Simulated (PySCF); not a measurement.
# Solver options tried on Sr, part 2 of 3

PySCF 2.14.0; each run moves one setting of the base script, with the edits that it forces. The steps go on from the part before.

### 4 Point-group symmetry on

Edit 2 changes point-group symmetry: off → on.

File input.py:

```python
from pyscf import gto, scf, mcscf

mol = gto.M(
    atom='Sr 0 0 0',
    basis='x2c-tzvpall',
    charge=0,
    spin=0,
    symmetry=True,
    verbose=4,
)
mf = scf.RHF(mol)
mf = mf.sfx2c1e()
mf.kernel()
mc = mcscf.CASCI(mf, 5, 4)
mc.kernel()
mc.analyze()
mf.dip_moment()
print('orbital energies (hartree):', mf.mo_energy[..., max(0, mol.nelec[1]-3):mol.nelec[0]+3].round(4))
```

On the command line:

```bash
OMP_NUM_THREADS=1 python input.py
```

Standard output:

```text
[... 7 set-up lines left out, the same as in an earlier log ...]
[INPUT] symmetry True subgroup None
[... 5 set-up lines left out, the same as in an earlier log ...]
point group symmetry = SO3
symmetry origin: [0. 0. 0.]
symmetry axis x: [1. 0. 0.]
symmetry axis y: [0. 1. 0.]
symmetry axis z: [0. 0. 1.]
num. orbitals of irrep s+0 = 8
num. orbitals of irrep p-1 = 6
num. orbitals of irrep p+0 = 6
num. orbitals of irrep p+1 = 6
num. orbitals of irrep d-2 = 6
num. orbitals of irrep d-1 = 6
num. orbitals of irrep d+0 = 6
num. orbitals of irrep d+1 = 6
num. orbitals of irrep d+2 = 6
num. orbitals of irrep f-3 = 1
num. orbitals of irrep f-2 = 1
num. orbitals of irrep f-1 = 1
num. orbitals of irrep f+0 = 1
num. orbitals of irrep f+1 = 1
num. orbitals of irrep f+2 = 1
num. orbitals of irrep f+3 = 1
[... 6 set-up lines left out, the same as in an earlier log ...]
******** <class 'pyscf.x2c.sfx2c1e.sfX2C1eSymAdaptedRHF'> ********
method = sfX2C1eSymAdaptedRHF
[... 16 set-up lines left out, the same as in an earlier log ...]
Freeze 0 electrons in irreps []
    38 free electrons in irreps s+0 p-1 p+0 p+1 d-2 d-1 d+0 d+1 d+2 f-3 f-2 f-1 f+0 f+1 f+2 f+3
[... 2 set-up lines left out, the same as in an earlier log ...]
init E= -3177.33952961785
HOMO (s+0) = -0.179027343691139  LUMO (p+0) = 0.0248049262303731  gap/eV = 5.54656
cycle= 1 E= -3177.34831921977  delta_E= -0.00879  |g|= 0.00854  |ddm|= 0.298
HOMO (s+0) = -0.180643822448729  LUMO (p+0) = 0.0234427694465398  gap/eV = 5.55348
cycle= 2 E= -3177.34835214899  delta_E= -3.29e-05  |g|= 0.002  |ddm|= 0.0686
HOMO (s+0) = -0.181023986981057  LUMO (p+0) = 0.0230359622716023  gap/eV = 5.55275
cycle= 3 E= -3177.34835515226  delta_E= -3e-06  |g|= 0.000636  |ddm|= 0.0189
HOMO (s+0) = -0.181182988601009  LUMO (p+0) = 0.0228502946591727  gap/eV = 5.55203
cycle= 4 E= -3177.34835565516  delta_E= -5.03e-07  |g|= 0.000171  |ddm|= 0.00866
HOMO (s+0) = -0.181238042744791  LUMO (p+0) = 0.0227824041937394  gap/eV = 5.55168
cycle= 5 E= -3177.34835569936  delta_E= -4.42e-08  |g|= 2.66e-05  |ddm|= 0.00305
HOMO (s+0) = -0.181237147931011  LUMO (p+0) = 0.0227815628581753  gap/eV = 5.55163
cycle= 6 E= -3177.34835569947  delta_E= -1.13e-10  |g|= 1.14e-06  |ddm|= 9.88e-05
HOMO (s+0) = -0.181237185563447  LUMO (p+0) = 0.0227815425055333  gap/eV = 5.55163
Extra cycle  E= -3177.34835569948  delta_E= -4.55e-12  |g|= 4.64e-07  |ddm|= 1.28e-06
converged SCF energy = -3177.34835569948
Symmetries of active orbitals: p+1 s+0 p-1 p+0 p+1

WARN: Wave-function symmetry for SO3 not supported. Wfn symmetry is mapped to D2h/C2v group.

Active space CI wfn symmetry = s+0

******** <class 'pyscf.mcscf.casci_symm.SymAdaptedCASCI'> ********
CAS (2e+2e, 5o), ncore = 17, nvir = 41
natorb = False
canonicalization = True
sorting_mo_energy = False
******** <class 'pyscf.fci.direct_spin1_symm.FCISolver'> ********
max. cycles = 200
conv_tol = 1e-08
davidson only = False
linear dependence = 1e-12
level shift = 0.001
max iter space = 12
nroots = 1
pspace_size = 400
spin = None
Input CI wfn symmetry = s+0
Density matrix diagonal elements [1.99999239 1.90908411 0.0303197  0.0303197  0.03028411]
CASCI converged
CASCI E = -3177.35879256282  E(CI) = -4.38304176415249  S^2 = 0.0000000
Natural occ [1.99999431 1.90908411 0.0303197  0.0303197  0.03028218]
Natural orbital (expansion on meta-Lowdin AOs) in CAS space
               #1        #2        #3        #4        #5
0 Sr 1s          0.00000   0.00017   0.00000   0.00000   0.00000
0 Sr 2s          0.00000   0.00099   0.00000   0.00000   0.00000
0 Sr 3s          0.00000   0.00180   0.00000   0.00000   0.00000
0 Sr 4s          0.00000   0.00380   0.00000   0.00000   0.00000
0 Sr 5s          0.00000  -0.99955   0.00000   0.00000   0.00000
0 Sr 6s          0.00000  -0.02569   0.00000   0.00000   0.00000
0 Sr 7s          0.00000  -0.01444   0.00000   0.00000   0.00000
0 Sr 8s          0.00000   0.00430   0.00000   0.00000   0.00000
0 Sr 2px         0.00002   0.00000  -0.00000   0.00000  -0.00001
0 Sr 2py         0.00000   0.00000  -0.00001   0.00000   0.00000
0 Sr 2pz         0.00000   0.00000  -0.00000  -0.00001   0.00000
0 Sr 3px         0.00163   0.00000   0.00000  -0.00000  -0.00007
0 Sr 3py        -0.00000   0.00000  -0.00006   0.00000  -0.00000
0 Sr 3pz        -0.00000   0.00000   0.00000  -0.00006  -0.00000
0 Sr 4px         0.99999   0.00000  -0.00000   0.00000   0.00108
0 Sr 4py        -0.00000   0.00000   0.00207  -0.00000  -0.00000
0 Sr 4pz         0.00000   0.00000  -0.00000   0.00207   0.00000
0 Sr 5px         0.00183   0.00000   0.00000  -0.00000  -0.92812
0 Sr 5py        -0.00000   0.00000  -0.92812  -0.00000  -0.00000
0 Sr 5pz         0.00000   0.00000  -0.00000  -0.92812   0.00000
0 Sr 6px        -0.00277   0.00000  -0.00000   0.00000  -0.30435
0 Sr 6py        -0.00000   0.00000  -0.30435  -0.00000   0.00000
0 Sr 6pz         0.00000   0.00000  -0.00000  -0.30435   0.00000
0 Sr 7px        -0.00106   0.00000  -0.00000  -0.00000   0.21438
0 Sr 7py         0.00000   0.00000   0.21438   0.00000  -0.00000
0 Sr 7pz         0.00000   0.00000  -0.00000   0.21438   0.00000
0 Sr 3dxy        0.00000   0.00000   0.00000   0.00000   0.00000
0 Sr 3dyz        0.00000   0.00000   0.00000   0.00000   0.00000
0 Sr 3dz^2       0.00000   0.00000   0.00000   0.00000   0.00000
0 Sr 3dxz        0.00000   0.00000   0.00000   0.00000   0.00000
0 Sr 3dx2-y2     0.00000   0.00000   0.00000   0.00000   0.00000
0 Sr 4dxy        0.00000   0.00000  -0.00000   0.00000   0.00000
0 Sr 4dyz       -0.00000   0.00000   0.00000  -0.00000   0.00000
0 Sr 4dz^2      -0.00000   0.00000  -0.00000   0.00000   0.00000
0 Sr 4dxz       -0.00000   0.00000   0.00000  -0.00000  -0.00000
0 Sr 4dx2-y2     0.00000   0.00000  -0.00000   0.00000  -0.00000
0 Sr 5dxy       -0.00000   0.00000  -0.00000  -0.00000  -0.00000
0 Sr 5dyz        0.00000   0.00000  -0.00000   0.00000  -0.00000
0 Sr 5dz^2      -0.00000   0.00000   0.00000  -0.00000   0.00000
0 Sr 5dxz       -0.00000   0.00000  -0.00000   0.00000   0.00000
0 Sr 5dx2-y2     0.00000   0.00000   0.00000  -0.00000  -0.00000
0 Sr 6dxy        0.00000   0.00000   0.00000  -0.00000   0.00000
0 Sr 6dyz        0.00000   0.00000  -0.00000   0.00000   0.00000
0 Sr 6dz^2      -0.00000   0.00000   0.00000  -0.00000   0.00000
0 Sr 6dxz       -0.00000   0.00000   0.00000  -0.00000   0.00000
0 Sr 6dx2-y2     0.00000   0.00000   0.00000  -0.00000  -0.00000
0 Sr 7dxy        0.00000   0.00000  -0.00000   0.00000  -0.00000
0 Sr 7dyz        0.00000   0.00000  -0.00000   0.00000  -0.00000
0 Sr 7dz^2      -0.00000   0.00000   0.00000   0.00000   0.00000
0 Sr 7dxz       -0.00000   0.00000  -0.00000   0.00000   0.00000
0 Sr 7dx2-y2     0.00000   0.00000  -0.00000  -0.00000  -0.00000
0 Sr 8dxy        0.00000   0.00000   0.00000   0.00000   0.00000
0 Sr 8dyz        0.00000   0.00000  -0.00000   0.00000   0.00000
0 Sr 8dz^2      -0.00000   0.00000  -0.00000   0.00000   0.00000
0 Sr 8dxz       -0.00000   0.00000   0.00000  -0.00000   0.00000
0 Sr 8dx2-y2     0.00000   0.00000  -0.00000   0.00000  -0.00000
0 Sr 4f-3        0.00000   0.00000   0.00000   0.00000   0.00000
0 Sr 4f-2       -0.00000   0.00000  -0.00000   0.00000   0.00000
0 Sr 4f-1       -0.00000   0.00000  -0.00000   0.00000  -0.00000
0 Sr 4f+0        0.00000   0.00000  -0.00000  -0.00000   0.00000
0 Sr 4f+1        0.00000   0.00000   0.00000  -0.00000  -0.00000
0 Sr 4f+2       -0.00000   0.00000   0.00000  -0.00000   0.00000
0 Sr 4f+3       -0.00000   0.00000  -0.00000   0.00000  -0.00000
<mo_coeff-mcscf|mo_coeff-hf>  1      1        1.00000000
<mo_coeff-mcscf|mo_coeff-hf>  2      2        1.00000000
<mo_coeff-mcscf|mo_coeff-hf>  3      3        1.00000000
<mo_coeff-mcscf|mo_coeff-hf>  4      4        1.00000000
<mo_coeff-mcscf|mo_coeff-hf>  5      5        1.00000000
<mo_coeff-mcscf|mo_coeff-hf>  6      6        1.00000000
<mo_coeff-mcscf|mo_coeff-hf>  7      7        1.00000000
<mo_coeff-mcscf|mo_coeff-hf>  8      8        1.00000000
<mo_coeff-mcscf|mo_coeff-hf>  9      9        1.00000000
<mo_coeff-mcscf|mo_coeff-hf>  10     10       1.00000000
<mo_coeff-mcscf|mo_coeff-hf>  11     11       1.00000000
<mo_coeff-mcscf|mo_coeff-hf>  12     12       1.00000000
<mo_coeff-mcscf|mo_coeff-hf>  13     13       1.00000000
<mo_coeff-mcscf|mo_coeff-hf>  14     14       1.00000000
<mo_coeff-mcscf|mo_coeff-hf>  15     15       1.00000000
<mo_coeff-mcscf|mo_coeff-hf>  16     16       1.00000000
<mo_coeff-mcscf|mo_coeff-hf>  17     17       1.00000000
<mo_coeff-mcscf|mo_coeff-hf>  18     18       1.00000000
<mo_coeff-mcscf|mo_coeff-hf>  19     19       1.00000000
<mo_coeff-mcscf|mo_coeff-hf>  20     20       1.00000000
<mo_coeff-mcscf|mo_coeff-hf>  21     21       1.00000000
<mo_coeff-mcscf|mo_coeff-hf>  22     22       1.00000000
<mo_coeff-mcscf|mo_coeff-hf>  23     23       0.99984058
<mo_coeff-mcscf|mo_coeff-hf>  24     24       0.99983926
<mo_coeff-mcscf|mo_coeff-hf>  25     25       0.99983970
<mo_coeff-mcscf|mo_coeff-hf>  26     26       0.99984058
<mo_coeff-mcscf|mo_coeff-hf>  27     27       0.99984058
<mo_coeff-mcscf|mo_coeff-hf>  28     28       0.99999987
<mo_coeff-mcscf|mo_coeff-hf>  29     29       0.99983350
<mo_coeff-mcscf|mo_coeff-hf>  30     30       0.99983219
<mo_coeff-mcscf|mo_coeff-hf>  31     31       0.99983263
<mo_coeff-mcscf|mo_coeff-hf>  32     32       0.99983350
<mo_coeff-mcscf|mo_coeff-hf>  33     33       0.99983350
<mo_coeff-mcscf|mo_coeff-hf>  34     34       0.99999961
<mo_coeff-mcscf|mo_coeff-hf>  35     35       0.99999961
<mo_coeff-mcscf|mo_coeff-hf>  36     36       0.99999961
<mo_coeff-mcscf|mo_coeff-hf>  37     37       0.99999267
<mo_coeff-mcscf|mo_coeff-hf>  38     38       0.99999267
<mo_coeff-mcscf|mo_coeff-hf>  39     39       0.99999267
<mo_coeff-mcscf|mo_coeff-hf>  40     40       0.99999267
<mo_coeff-mcscf|mo_coeff-hf>  41     41       0.99999267
<mo_coeff-mcscf|mo_coeff-hf>  42     42       1.00000000
<mo_coeff-mcscf|mo_coeff-hf>  43     43       1.00000000
<mo_coeff-mcscf|mo_coeff-hf>  44     44       1.00000000
<mo_coeff-mcscf|mo_coeff-hf>  45     45       1.00000000
<mo_coeff-mcscf|mo_coeff-hf>  46     46       1.00000000
<mo_coeff-mcscf|mo_coeff-hf>  47     47       1.00000000
<mo_coeff-mcscf|mo_coeff-hf>  48     48       1.00000000
<mo_coeff-mcscf|mo_coeff-hf>  49     49       0.99999961
<mo_coeff-mcscf|mo_coeff-hf>  50     50       0.99999961
<mo_coeff-mcscf|mo_coeff-hf>  51     51       0.99999961
<mo_coeff-mcscf|mo_coeff-hf>  52     52       0.99999987
<mo_coeff-mcscf|mo_coeff-hf>  53     53       0.99999984
<mo_coeff-mcscf|mo_coeff-hf>  54     54       0.99999984
<mo_coeff-mcscf|mo_coeff-hf>  55     55       0.99999984
<mo_coeff-mcscf|mo_coeff-hf>  56     56       0.99999984
<mo_coeff-mcscf|mo_coeff-hf>  57     57       0.99999984
<mo_coeff-mcscf|mo_coeff-hf>  58     58       0.99999999
<mo_coeff-mcscf|mo_coeff-hf>  59     59       0.99999999
<mo_coeff-mcscf|mo_coeff-hf>  60     60       0.99999999
<mo_coeff-mcscf|mo_coeff-hf>  61     61       0.99999999
<mo_coeff-mcscf|mo_coeff-hf>  62     62       0.99999999
<mo_coeff-mcscf|mo_coeff-hf>  63     63       1.00000000
** Largest CI components **
  [alpha occ-orbitals] [beta occ-orbitals]            CI coefficient
  [0 1]                [0 1]                           0.977005212894
  [0 2]                [0 2]                          -0.123119149667
  [0 3]                [0 3]                          -0.123119149698
  [0 4]                [0 4]                          -0.123037629941
 ** Mulliken pop on meta-lowdin orthogonal AOs  **
 ** Mulliken pop  **
pop of  0 Sr 1s           2.00000
pop of  0 Sr 2s           2.00000
pop of  0 Sr 3s           2.00000
pop of  0 Sr 4s           1.99999
pop of  0 Sr 5s           1.90739
pop of  0 Sr 6s           0.00127
pop of  0 Sr 7s           0.00040
pop of  0 Sr 8s           0.00004
pop of  0 Sr 2px          2.00000
pop of  0 Sr 2py          2.00000
pop of  0 Sr 2pz          2.00000
pop of  0 Sr 3px          2.00000
pop of  0 Sr 3py          2.00000
pop of  0 Sr 3pz          2.00000
pop of  0 Sr 4px          1.99997
pop of  0 Sr 4py          1.99997
pop of  0 Sr 4pz          1.99997
pop of  0 Sr 5px          0.02609
pop of  0 Sr 5py          0.02613
pop of  0 Sr 5pz          0.02613
pop of  0 Sr 6px          0.00282
pop of  0 Sr 6py          0.00282
pop of  0 Sr 6pz          0.00282
pop of  0 Sr 7px          0.00139
pop of  0 Sr 7py          0.00140
pop of  0 Sr 7pz          0.00140
pop of  0 Sr 3dxy         2.00000
pop of  0 Sr 3dyz         2.00000
pop of  0 Sr 3dz^2        2.00000
pop of  0 Sr 3dxz         2.00000
pop of  0 Sr 3dx2-y2      2.00000
pop of  0 Sr 4dxy         0.00000
pop of  0 Sr 4dyz         0.00000
pop of  0 Sr 4dz^2        0.00000
pop of  0 Sr 4dxz         0.00000
pop of  0 Sr 4dx2-y2      0.00000
pop of  0 Sr 5dxy         0.00000
pop of  0 Sr 5dyz         0.00000
pop of  0 Sr 5dz^2        0.00000
pop of  0 Sr 5dxz         0.00000
pop of  0 Sr 5dx2-y2      0.00000
pop of  0 Sr 6dxy         0.00000
pop of  0 Sr 6dyz         0.00000
pop of  0 Sr 6dz^2        0.00000
pop of  0 Sr 6dxz         0.00000
pop of  0 Sr 6dx2-y2      0.00000
pop of  0 Sr 7dxy         0.00000
pop of  0 Sr 7dyz         0.00000
pop of  0 Sr 7dz^2        0.00000
pop of  0 Sr 7dxz         0.00000
pop of  0 Sr 7dx2-y2      0.00000
pop of  0 Sr 8dxy         0.00000
pop of  0 Sr 8dyz         0.00000
pop of  0 Sr 8dz^2        0.00000
pop of  0 Sr 8dxz         0.00000
pop of  0 Sr 8dx2-y2      0.00000
pop of  0 Sr 4f-3         0.00000
pop of  0 Sr 4f-2         0.00000
pop of  0 Sr 4f-1         0.00000
pop of  0 Sr 4f+0         0.00000
pop of  0 Sr 4f+1         0.00000
pop of  0 Sr 4f+2         0.00000
pop of  0 Sr 4f+3         0.00000
 ** Mulliken atomic charges  **
charge of    0Sr =     -0.00000
Mulliken spin population analysis on meta-Lowdin AOs:
 ** Mulliken pop on meta-lowdin orthogonal AOs  **
 ** Mulliken pop  **
pop of  0 Sr 1s           0.00000
pop of  0 Sr 2s           0.00000
pop of  0 Sr 3s           0.00000
pop of  0 Sr 4s           0.00000
pop of  0 Sr 5s           0.00000
pop of  0 Sr 6s           0.00000
pop of  0 Sr 7s           0.00000
pop of  0 Sr 8s           0.00000
pop of  0 Sr 2px          0.00000
pop of  0 Sr 2py         -0.00000
pop of  0 Sr 2pz          0.00000
pop of  0 Sr 3px         -0.00000
pop of  0 Sr 3py         -0.00000
pop of  0 Sr 3pz         -0.00000
pop of  0 Sr 4px         -0.00000
pop of  0 Sr 4py         -0.00000
pop of  0 Sr 4pz          0.00000
pop of  0 Sr 5px         -0.00000
pop of  0 Sr 5py          0.00000
pop of  0 Sr 5pz          0.00000
pop of  0 Sr 6px          0.00000
pop of  0 Sr 6py          0.00000
pop of  0 Sr 6pz         -0.00000
pop of  0 Sr 7px          0.00000
pop of  0 Sr 7py         -0.00000
pop of  0 Sr 7pz         -0.00000
pop of  0 Sr 3dxy         0.00000
pop of  0 Sr 3dyz         0.00000
pop of  0 Sr 3dz^2        0.00000
pop of  0 Sr 3dxz         0.00000
pop of  0 Sr 3dx2-y2      0.00000
pop of  0 Sr 4dxy        -0.00000
pop of  0 Sr 4dyz        -0.00000
pop of  0 Sr 4dz^2        0.00000
pop of  0 Sr 4dxz         0.00000
pop of  0 Sr 4dx2-y2      0.00000
pop of  0 Sr 5dxy        -0.00000
pop of  0 Sr 5dyz        -0.00000
pop of  0 Sr 5dz^2        0.00000
pop of  0 Sr 5dxz         0.00000
pop of  0 Sr 5dx2-y2      0.00000
pop of  0 Sr 6dxy        -0.00000
pop of  0 Sr 6dyz         0.00000
pop of  0 Sr 6dz^2        0.00000
pop of  0 Sr 6dxz         0.00000
pop of  0 Sr 6dx2-y2      0.00000
pop of  0 Sr 7dxy        -0.00000
pop of  0 Sr 7dyz         0.00000
pop of  0 Sr 7dz^2        0.00000
pop of  0 Sr 7dxz         0.00000
pop of  0 Sr 7dx2-y2      0.00000
pop of  0 Sr 8dxy         0.00000
pop of  0 Sr 8dyz        -0.00000
pop of  0 Sr 8dz^2        0.00000
pop of  0 Sr 8dxz         0.00000
pop of  0 Sr 8dx2-y2      0.00000
pop of  0 Sr 4f-3         0.00000
pop of  0 Sr 4f-2        -0.00000
pop of  0 Sr 4f-1        -0.00000
pop of  0 Sr 4f+0        -0.00000
pop of  0 Sr 4f+1        -0.00000
pop of  0 Sr 4f+2        -0.00000
pop of  0 Sr 4f+3        -0.00000
 ** Mulliken atomic charges  **
charge of    0Sr =     38.00000
spop of 0 Sr 1s         0.00000
spop of 0 Sr 2s         0.00000
spop of 0 Sr 3s         0.00000
spop of 0 Sr 4s         0.00000
spop of 0 Sr 5s         0.00000
spop of 0 Sr 6s         0.00000
spop of 0 Sr 7s         0.00000
spop of 0 Sr 8s         0.00000
spop of 0 Sr 2px        0.00000
spop of 0 Sr 2py       -0.00000
spop of 0 Sr 2pz        0.00000
spop of 0 Sr 3px       -0.00000
spop of 0 Sr 3py       -0.00000
spop of 0 Sr 3pz       -0.00000
spop of 0 Sr 4px       -0.00000
spop of 0 Sr 4py       -0.00000
spop of 0 Sr 4pz        0.00000
spop of 0 Sr 5px       -0.00000
spop of 0 Sr 5py        0.00000
spop of 0 Sr 5pz        0.00000
spop of 0 Sr 6px        0.00000
spop of 0 Sr 6py        0.00000
spop of 0 Sr 6pz       -0.00000
spop of 0 Sr 7px        0.00000
spop of 0 Sr 7py       -0.00000
spop of 0 Sr 7pz       -0.00000
spop of 0 Sr 3dxy       0.00000
spop of 0 Sr 3dyz       0.00000
spop of 0 Sr 3dz^2      0.00000
spop of 0 Sr 3dxz       0.00000
spop of 0 Sr 3dx2-y2    0.00000
spop of 0 Sr 4dxy      -0.00000
spop of 0 Sr 4dyz      -0.00000
spop of 0 Sr 4dz^2      0.00000
spop of 0 Sr 4dxz       0.00000
spop of 0 Sr 4dx2-y2    0.00000
spop of 0 Sr 5dxy      -0.00000
spop of 0 Sr 5dyz      -0.00000
spop of 0 Sr 5dz^2      0.00000
spop of 0 Sr 5dxz       0.00000
spop of 0 Sr 5dx2-y2    0.00000
spop of 0 Sr 6dxy      -0.00000
spop of 0 Sr 6dyz       0.00000
spop of 0 Sr 6dz^2      0.00000
spop of 0 Sr 6dxz       0.00000
spop of 0 Sr 6dx2-y2    0.00000
spop of 0 Sr 7dxy      -0.00000
spop of 0 Sr 7dyz       0.00000
spop of 0 Sr 7dz^2      0.00000
spop of 0 Sr 7dxz       0.00000
spop of 0 Sr 7dx2-y2    0.00000
spop of 0 Sr 8dxy       0.00000
spop of 0 Sr 8dyz      -0.00000
spop of 0 Sr 8dz^2      0.00000
spop of 0 Sr 8dxz       0.00000
spop of 0 Sr 8dx2-y2    0.00000
spop of 0 Sr 4f-3       0.00000
spop of 0 Sr 4f-2      -0.00000
spop of 0 Sr 4f-1      -0.00000
spop of 0 Sr 4f+0      -0.00000
spop of 0 Sr 4f+1      -0.00000
spop of 0 Sr 4f+2      -0.00000
spop of 0 Sr 4f+3      -0.00000
Mulliken atomic spins:
spin of  0Sr =      0.00000
Dipole moment(X, Y, Z, Debye): -0.00000, -0.00000,  0.00000
orbital energies (hartree): [-1.0952 -1.0952 -0.1812  0.0228  0.0228  0.0228]
```

It took 2.4 s on 1 thread of Intel Xeon Platinum 8375C at 2.90GHz, shared host.

Result: E(SCF) = -3177.348356 Eh (no change), 6 cycles, E(CAS) − E(SCF) = -0.01044 Eh.

Natural occupations of the active orbitals: 2.00, 1.91, 0.03, 0.03, 0.03. All lie within 0.1 of a whole number.

(Part 2 of 3 ends here.)
